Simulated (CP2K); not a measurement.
# PM3 run of TeO2F2 (SMILES O=[Te](=O)(F)F)

Aim: the energy difference between two shapes of TeO2F2 at PM3, from 2 runs. 

Program for the calculation: CP2K 2026.2.

2 further runs of the same task are left out: 2 set aside as unsound or not needed.

### Step 1. The system as given

TeO2F2 has 5 atoms, charge 0, and is taken as a singlet. SMILES: `O=[Te](=O)(F)F`. The shape comes from GFN2-xTB, which is rough for such elements, and wasn't checked as a minimum.

Bond lengths: Te1–O2 1.719 Å, Te1–O3 1.719 Å, Te1–F4 1.908 Å, Te1–F5 1.909 Å. Angles: O2–Te1–O3 127.2°, O2–Te1–F4 108.7°, O2–Te1–F5 108.7°, O3–Te1–F4 108.7°, O3–Te1–F5 108.7°, F4–Te1–F5 87.5°.

### Step 2. Energy and gradient at PM3

mol.inp

```
&GLOBAL
  PROJECT mol
  RUN_TYPE ENERGY_FORCE
  PRINT_LEVEL MEDIUM
&END GLOBAL

&FORCE_EVAL
  METHOD Quickstep
  &DFT
    CHARGE 0
    MULTIPLICITY 1
    &QS
      METHOD PM3
      EPS_DEFAULT 1.0E-10
      &SE
        &COULOMB
          CUTOFF [angstrom] 50
          RC_RANGE [angstrom] 0
        &END COULOMB
        &EXCHANGE
          CUTOFF [angstrom] 50
          RC_RANGE [angstrom] 0
        &END EXCHANGE
      &END SE
    &END QS
    &POISSON
      PERIODIC NONE
      POISSON_SOLVER ANALYTIC
    &END POISSON
    &SCF
      SCF_GUESS ATOMIC
      EPS_SCF 1.0E-06
      MAX_SCF 100
      ADDED_MOS 2
      &DIAGONALIZATION
        ALGORITHM STANDARD
      &END DIAGONALIZATION
      &MIXING
        METHOD DIRECT_P_MIXING
        ALPHA 0.4
      &END MIXING
    &END SCF
    &PRINT
      &MOMENTS
        PERIODIC F
        REFERENCE COM
        MAX_MOMENT 1
      &END MOMENTS
      &MO ON
        ENERGIES T
        OCCUPATION_NUMBERS T
        NDIGITS 6
        &EACH
          QS_SCF 0
        &END EACH
        ADD_LAST NUMERIC
      &END MO
      &HIRSHFELD OFF
      &END HIRSHFELD
    &END PRINT
  &END DFT
  &SUBSYS
    &CELL
      ABC [angstrom] 18.6 18.6 18.5
      PERIODIC NONE
    &END CELL
    &COORD
      Te     0.201430    -0.000480     0.140580
      O     -0.054420    -0.019030     1.840470
      O      1.709770     0.013070    -0.684510
      F     -0.933170     1.323330    -0.634790
      F     -0.923610    -1.316890    -0.661760
    &END COORD
    &TOPOLOGY
      &CENTER_COORDINATES
      &END CENTER_COORDINATES
    &END TOPOLOGY
  &END SUBSYS
  # extra output
  &PRINT
    &FORCES ON
    &END FORCES
  &END PRINT
&END FORCE_EVAL
```

Run with:

```console
OMP_NUM_THREADS=1 cp2k.psmp -i mol.inp > mol.out 2>&1
```

Output:

```text
CP2K| version string:                                       CP2K version 2026.2
[...]
 GLOBAL| Method name                                                        CP2K
[...]
 GLOBAL| Run type                                                   ENERGY_FORCE
[...]
                             - Atoms:                                          5
[...]
                             - Spherical basis functions:                     20
[...]
 Number of electrons:                                                         32
[...]
     1 P_Mix/Diag. 0.40E+00    0.0     1.06151136       -56.9766393396 -5.70E+01
[...]
    17 DIIS/Diag.  0.10E-06    0.0     0.00000033       -60.1333825979 -1.21E-12
  *** SCF run converged in    17 steps ***
  Core-core repulsion energy [eV]:                           2190.00672694358354
  Core Hamiltonian energy [eV]:                             -2855.28770902537917
  Two-electron integral energy [eV]:                        -1942.06314876570559
  Electronic energy [eV]:                                   -3826.31928340823151
  Total energy [eV]:                                        -1636.31255646464820
  Atomic reference energy [eV]:                              1630.65519692566522
  Heat of formation [kcal/mol]:                              -130.46182058743412
[...]
 SE_DIPOLE| Moment [Debye]          0.05180014      -0.00485119       0.03772386
 SE_DIPOLE| Derivative [a.u.]       0.00000000       0.00000000       0.00000000
 ENERGY| Total FORCE_EVAL ( QS ) energy [hartree]            -60.133382597901161
 FORCES| Atomic forces [hartree/bohr]
 FORCES|   Atom     x               y               z               |f|
 FORCES|      1  2.55511903E-03 -1.75090898E-04  1.69544758E-03   3.07145447E-03
 FORCES|      2  5.35715385E-03  7.23362288E-04 -6.69986759E-02   6.72164037E-02
 FORCES|      3 -6.11839904E-02 -4.85596818E-04  2.81268041E-02   6.73411731E-02
 FORCES|      4  2.66956683E-02 -2.86197208E-02  1.82652145E-02   4.31898736E-02
 FORCES|      5  2.65760492E-02  2.85570462E-02  1.89112098E-02   4.33523371E-02
 FORCES| Sum    -2.22044605E-16 -5.55111512E-16 -5.55111512E-17
 FORCES| Total atomic force                                       6.00444906E-16
[...]
```

It took 0.42 s on 1 thread of Arm Neoverse N1, shared host; peak memory 0.14 GiB.

### Step 3. The distorted shape, same level

calc.inp

```
&GLOBAL
 PROJECT calc
 RUN_TYPE ENERGY_FORCE
 PRINT_LEVEL MEDIUM
&END GLOBAL

&FORCE_EVAL
 METHOD QUICKSTEP
 &DFT
  # Quickstep
  &QS
   METHOD PM3
   EPS_DEFAULT 1.0E-10
   &SE
    &COULOMB
     CUTOFF [angstrom] 50
     RC_RANGE [angstrom] 0
    &END COULOMB
    &EXCHANGE
     CUTOFF [angstrom] 50
     RC_RANGE [angstrom] 0
    &END EXCHANGE
   &END SE
  &END QS
  # isolated system
  &POISSON
   PERIODIC NONE
   POISSON_SOLVER ANALYTIC
  &END POISSON
  &SCF
   SCF_GUESS ATOMIC
   EPS_SCF 1.0E-06
   MAX_SCF 100
   ADDED_MOS 2
   &DIAGONALIZATION
    ALGORITHM STANDARD
   &END DIAGONALIZATION
   &MIXING
    METHOD DIRECT_P_MIXING
    ALPHA 0.4
   &END MIXING
  &END SCF
  &PRINT
   &MOMENTS
    PERIODIC F
    REFERENCE COM
    MAX_MOMENT 1
   &END MOMENTS
   &MO ON
    ENERGIES T
    OCCUPATION_NUMBERS T
    NDIGITS 6
    &EACH
     QS_SCF 0
    &END EACH
    ADD_LAST NUMERIC
   &END MO
   &HIRSHFELD OFF
   &END HIRSHFELD
  &END PRINT
 &END DFT
 # structure
 &SUBSYS
  # box in angstrom
  &CELL
   ABC 18.6 18.8 18.7
   PERIODIC NONE
  &END CELL
  &COORD
   Te     0.190600    -0.028590     0.298461
   O     -0.091386    -0.106566     1.967197
   O      1.724208     0.013012    -0.671237
   F     -0.885792     1.483335    -0.670178
   F     -0.873233    -1.316347    -0.731615
  &END COORD
  &TOPOLOGY
   &CENTER_COORDINATES
   &END CENTER_COORDINATES
  &END TOPOLOGY
 &END SUBSYS
 &PRINT
  &FORCES ON
  &END FORCES
 &END PRINT
&END FORCE_EVAL
```

Run with:

```console
OMP_NUM_THREADS=1 cp2k.psmp -i calc.inp > calc.out 2>&1
```

Output:

```text
CP2K| version string:                                       CP2K version 2026.2
[...]
 GLOBAL| Method name                                                        CP2K
[...]
 GLOBAL| Run type                                                   ENERGY_FORCE
[...]
                             - Atoms:                                          5
[...]
                             - Spherical basis functions:                     20
[...]
 Number of electrons:                                                         32
[...]
     1 P_Mix/Diag. 0.40E+00    0.0     1.06741179       -57.0478136512 -5.70E+01
[...]
    26 DIIS/Diag.  0.19E-06    0.0     0.00000094       -60.0873114043 -2.88E-12
  *** SCF run converged in    26 steps ***
  Core-core repulsion energy [eV]:                           2125.55726800306184
  Core Hamiltonian energy [eV]:                             -2848.29981413792120
  Two-electron integral energy [eV]:                        -1824.63269879415520
  Electronic energy [eV]:                                   -3760.61616353499903
  Total energy [eV]:                                        -1635.05889553193720
  Atomic reference energy [eV]:                              1630.65519692566522
  Heat of formation [kcal/mol]:                              -101.55171039312502
[...]
 SE_DIPOLE| Moment [Debye]         -0.11659195       0.53123464      -1.91950540
 SE_DIPOLE| Derivative [a.u.]       0.00000000       0.00000000       0.00000000
 ENERGY| Total FORCE_EVAL ( QS ) energy [hartree]            -60.087311404340937
 FORCES| Atomic forces [hartree/bohr]
 FORCES|   Atom     x               y               z               |f|
 FORCES|      1  1.03380182E-02  2.45677482E-02 -9.58849793E-02   9.95207422E-02
 FORCES|      2  3.45758389E-03  2.47016867E-03 -4.75547382E-02   4.77442116E-02
 FORCES|      3 -9.53412479E-02 -2.48630998E-03  6.03964306E-02   1.12888725E-01
 FORCES|      4  4.70465827E-02 -6.84178886E-02  4.58403721E-02   9.48458124E-02
 FORCES|      5  3.44990631E-02  4.38662817E-02  3.72029148E-02   6.70708050E-02
 FORCES| Sum    -4.44089210E-16 -3.88578059E-16  2.77555756E-16
 FORCES| Total atomic force                                       6.52108374E-16
[...]
```

Wall time 0.45 s (1 thread of Arm Neoverse N1, shared host); peak memory 0.14 GiB.

### Step 4. Outcome

At PM3:

```
                                                  quantity            value
                                 first shape: total energy     -60.13338 Eh
                                first shape: dipole moment           0.06 D
                                  first shape: HOMO energy        -13.02 eV
                                  first shape: LUMO energy         -3.64 eV
                                first shape: HOMO–LUMO gap          9.38 eV
    first shape: heat of formation at this unrelaxed shape  -130.5 kcal/mol
                     first shape: largest force on an atom       3.463 eV/Å
                             distorted shape: total energy     -60.08731 Eh
                            distorted shape: dipole moment           2.00 D
                              distorted shape: HOMO energy        -12.98 eV
                              distorted shape: LUMO energy         -4.17 eV
                            distorted shape: HOMO–LUMO gap          8.81 eV
distorted shape: heat of formation at this unrelaxed shape  -101.6 kcal/mol
                 distorted shape: largest force on an atom       5.805 eV/Å
                    energy change with the atoms displaced         1.254 eV
```

In words: With the atoms displaced the energy rises by 1.25 eV (121 kJ/mol). The first shape isn't relaxed at this level, so the change isn't measured from a minimum. The largest force (first shape) is 3.46 eV/Å: the shape isn't a stationary point for this species at this level.
